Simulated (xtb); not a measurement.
# [B5NH7]− ([closo-1-(NH3)B5H4]-): GFN0-xTB

Aim: the vertical singlet–triplet gap of [B5NH7]− ([closo-1-(NH3)B5H4]-) at GFN0-xTB, from 2 runs. 

The results are computed with xtb 6.7.1.

4 further runs of the same task are left out: 4 set aside as unsound or not needed.

### Step 1. The structure to begin with

[B5NH7]−: 13 atoms, total charge -1, spin state singlet. Geometry: relaxed at GFN2-xTB.

Bond lengths: B1–B3 1.613 Å, B2–B3 1.612 Å, B1–B4 1.642 Å, B2–B4 1.643 Å, B3–B5 1.613 Å, B4–B5 1.640 Å, B3–N8 1.785 Å, B1–H6 1.234 Å, B2–H7 1.233 Å, N8–H9 1.010 Å, N8–H10 1.009 Å, N8–H11 1.009 Å, B4–H12 1.235 Å, B5–H13 1.234 Å. Some angles: B1–B3–B2 73.1°, B1–B3–B5 73.1°, B1–B3–N8 136.6°, B2–B3–B5 73.1°, B2–B3–N8 136.8°, B5–B3–N8 136.3°, B3–B1–B4 94.1°, B3–B2–B4 94.0°, B1–B4–B2 71.6°, B1–B4–B5 71.6°.

### Step 2. Energy and forces at GFN0-xTB

File input.inp:

```
$chrg -1
$spin 0
$end
```

File start.xyz:

```xyz
13
B5H7N
B     -0.33860000     0.25653000     1.29121000
B      0.21657000    -1.30454000     0.31991000
B      0.23631000     0.21628000    -0.21488000
B     -1.20631000    -1.12684000     1.12226000
B     -1.29562000    -0.28557000    -0.28276000
H     -0.19032000     1.03721000     2.23511000
H      0.98084000    -2.26344000     0.18626000
N      1.30938000     1.22678000    -1.22178000
H      2.14301000     0.68563000    -1.39928000
H      1.50579000     2.06189000    -0.68990000
H      0.79874000     1.42696000    -2.06897000
H     -1.95213000    -1.82456000     1.81695000
H     -2.20767000    -0.10632000    -1.09414000
```

On the command line:

```console
$ xtb start.xyz --input input.inp --gfn 0 --json --grad > start.out
```

The program printed:

```text
* xtb version 6.7.1
[...]
          :  # basis functions                  38          :
[...]
          :  # electrons                        28          :
[...]
 Zeroth order Hamiltonian       ...        0 min,  0.000 sec ( 12.750%)
[...]
         ::                     SUMMARY                     ::
         :::::::::::::::::::::::::::::::::::::::::::::::::::::
         :: total energy             -14.437380148630 Eh    ::
         :: gradient norm              0.100996181424 Eh/a0 ::
         :: HOMO-LUMO gap              3.662227526728 eV    ::
         ::.................................................::
         :: H0 energy                -13.416444428070 Eh    ::
         :: repulsion energy           0.199793891483 Eh    ::
         :: electrostat energy        -1.209570599243 Eh    ::
         :: -> Gsolv                   0.000000000000 Eh    ::
         ::    -> Gsasa                0.000000000000 Eh    ::
         ::    -> Gshift               0.000000000000 Eh    ::
         :: dispersion energy         -0.003744002382 Eh    ::
         :: short-range corr.         -0.007415010418 Eh    ::
         :: add. restraining           0.000000000000 Eh    ::
         :: total charge              -1.000000000000 e     ::
         :::::::::::::::::::::::::::::::::::::::::::::::::::::
[...]
        14        2.0000           -0.3505131              -9.5379 (HOMO)
        15                         -0.2159287              -5.8757 (LUMO)
[...]
     #   Z          covCN         q      C6AA      α(0)
     1   5 B        4.318    -0.154    37.982     9.830
     2   5 B        4.318    -0.154    37.984     9.830
     3   5 B        3.663     0.073    32.295     9.109
     4   5 B        3.842    -0.125    37.107     9.718
     5   5 B        4.319    -0.154    37.981     9.830
     6   1 H        0.905    -0.014     3.326     2.853
     7   1 H        0.906    -0.014     3.325     2.853
     8   7 N        3.291    -1.290    68.089    12.356
     9   1 H        0.860     0.294     0.730     1.338
    10   1 H        0.860     0.295     0.729     1.338
    11   1 H        0.860     0.295     0.727     1.336
    12   1 H        0.904    -0.038     3.822     3.059
    13   1 H        0.905    -0.014     3.324     2.852
[...]
          | TOTAL ENERGY              -14.437380148630 Eh   |
          | GRADIENT NORM               0.100996181424 Eh/α |
          | HOMO-LUMO GAP               3.662227526728 eV   |
           -------------------------------------------------
[...]
```

Standard error:

```text
normal termination of xtb
```

Run time: 0.046 s. Hardware: 1 thread of Intel Xeon 6975P-C (Granite Rapids), shared host.

### Step 3. The triplet at the same level

File .CHRG:

```
-1
```

File .UHF:

```
2
```

File coord:

```
$coord
     -0.639861265798      0.484771442750      2.440033269378  b
      0.409257986810     -2.465223318619      0.604542284529  b
      0.446561180510      0.408709966234     -0.406064349660  b
     -2.279595521397     -2.129418986273      2.120764040623  b
     -2.448366961588     -0.539649089409     -0.534338958999  b
     -0.359652676039      1.960042833723      4.223745758412  h
      1.853518972078     -4.277281699523      0.351980387973  h
      2.474369593062      2.318278215168     -2.308829584545  n
      4.049701982334      1.295652922827     -2.644255971666  h
      2.845530701200      3.896407399105     -1.303722053379  h
      1.509399844784      2.696563590796     -3.909786660067  h
     -3.688991059666     -3.447918697947      3.433537882139  h
     -4.171891673553     -0.200915681570     -2.067624941998  h
$end
```

On the command line:

```console
$ xtb --grad --gfn 0 -- coord | tee coord.out
```

The program printed:

```text
* xtb version 6.7.1
[...]
          :  # basis functions                  38          :
[...]
          :  # electrons                        28          :
[...]
 Zeroth order Hamiltonian       ...        0 min,  0.000 sec ( 11.560%)
[...]
         ::                     SUMMARY                     ::
         :::::::::::::::::::::::::::::::::::::::::::::::::::::
         :: total energy             -14.304201903892 Eh    ::
         :: gradient norm              0.067591703963 Eh/a0 ::
         :: HOMO-LUMO gap              0.156968093787 eV    ::
         ::.................................................::
         :: H0 energy                -13.283266183327 Eh    ::
         :: repulsion energy           0.199793891478 Eh    ::
         :: electrostat energy        -1.209570599242 Eh    ::
         :: -> Gsolv                   0.000000000000 Eh    ::
         ::    -> Gsasa                0.000000000000 Eh    ::
         ::    -> Gshift               0.000000000000 Eh    ::
         :: dispersion energy         -0.003744002382 Eh    ::
         :: short-range corr.         -0.007415010418 Eh    ::
         :: add. restraining           0.000000000000 Eh    ::
         :: total charge              -1.000000000000 e     ::
         :::::::::::::::::::::::::::::::::::::::::::::::::::::
[...]
        15        0.9374           -0.2159287              -5.8757 (HOMO)
        16        0.0334           -0.2101602              -5.7188 (LUMO)
[...]
     #   Z          covCN         q      C6AA      α(0)
     1   5 b        4.318    -0.154    37.982     9.830
     2   5 b        4.318    -0.154    37.984     9.830
     3   5 b        3.663     0.073    32.295     9.109
     4   5 b        3.842    -0.125    37.107     9.718
     5   5 b        4.319    -0.154    37.981     9.830
     6   1 h        0.905    -0.014     3.326     2.853
     7   1 h        0.906    -0.014     3.325     2.853
     8   7 n        3.291    -1.290    68.089    12.356
     9   1 h        0.860     0.294     0.730     1.338
    10   1 h        0.860     0.295     0.729     1.338
    11   1 h        0.860     0.295     0.727     1.336
    12   1 h        0.904    -0.038     3.822     3.059
    13   1 h        0.905    -0.014     3.324     2.852
[...]
          | TOTAL ENERGY              -14.304201903892 Eh   |
          | GRADIENT NORM               0.067591703963 Eh/α |
          | HOMO-LUMO GAP               0.156968093787 eV   |
           -------------------------------------------------
[...]
```

Standard error:

```text
normal termination of xtb
```

Wall time 0.03 s (1 thread of Intel Xeon 6975P-C (Granite Rapids), shared host).

### Step 4. Outcome

At GFN0-xTB:

```
                                        quantity         value
                           singlet: total energy  -14.43738 Eh
                            singlet: HOMO energy      -9.54 eV
                            singlet: LUMO energy      -5.88 eV
                          singlet: HOMO–LUMO gap       3.66 eV
                      singlet: dispersion energy  -9.83 kJ/mol
               singlet: largest force on an atom    3.753 eV/Å
         singlet: mean polarisability (D4 model)    76.3 bohr³
                           triplet: total energy  -14.30420 Eh
            triplet: HOMO energy (partly filled)      -5.88 eV
                            triplet: LUMO energy      -5.72 eV
                      triplet: dispersion energy  -9.83 kJ/mol
               triplet: largest force on an atom    1.600 eV/Å
         triplet: mean polarisability (D4 model)    76.3 bohr³
vertical energy of the triplet above the singlet      3.624 eV
```

What this shows: The method runs without spin polarisation, so open shells lack the exchange term that lowers high spin: such gaps come out too high and can have the wrong sign. The largest force (singlet) is 3.75 eV/Å: the shape isn't a stationary point for this species at this level. At this shape the triplet lies 3.62 eV (84 kcal/mol) above the singlet. For an anion a state so high probably lies above electron detachment.
